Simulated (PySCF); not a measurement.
# C6NO5W ([W(CN)(CO)5]-): the cost of one run

Programs: PySCF 2.14.0, with routines of our own; each step states its level. All values are computed. Atoms count from 0.

## Step 1: The starting structure

13 atoms, charge -1, states of the metal's open shell are computed; geometry from: GFN2-xTB, shaken.

## Step 2: Geometry optimisation at B3LYP-D3(BJ)/def2-SVP

The job: settings as JSON, then the geometry in Å.

```
{"job": {"xc": "B3LYP", "basis": "def2-SVP", "d3": "d3bj", "grid": 1, "maxiter": 40, "kind": "geom"}, "charge": -1, "metal": "W", "open_shell": "d6"}
W     -0.000320     0.002980    -0.046080
C     -0.025170    -0.011260     2.073680
N     -0.018020     0.014780     3.234880
C      0.003280     0.012070    -2.019590
O      0.026090    -0.001630    -3.180720
C      2.001870    -0.012860    -0.010200
O      3.115900    -0.005600    -0.043800
C     -1.996360    -0.028550    -0.010400
O     -3.143390    -0.014340    -0.065170
C     -0.019140     1.989460    -0.000820
O     -0.042020     3.135920    -0.021280
C     -0.002420    -1.977140    -0.016810
O      0.016610    -3.132720    -0.017150
```

Started as:

```
> OMP_NUM_THREADS=1 python lf_run.py task.json out
```

The driver reads the jobs from task.json and runs them one after another.

Q: Estimate the wall time and peak memory of this first job on 1 thread of Arm Neoverse V2, shared host.

About 3.1 min, with a peak of 0.87 GiB.
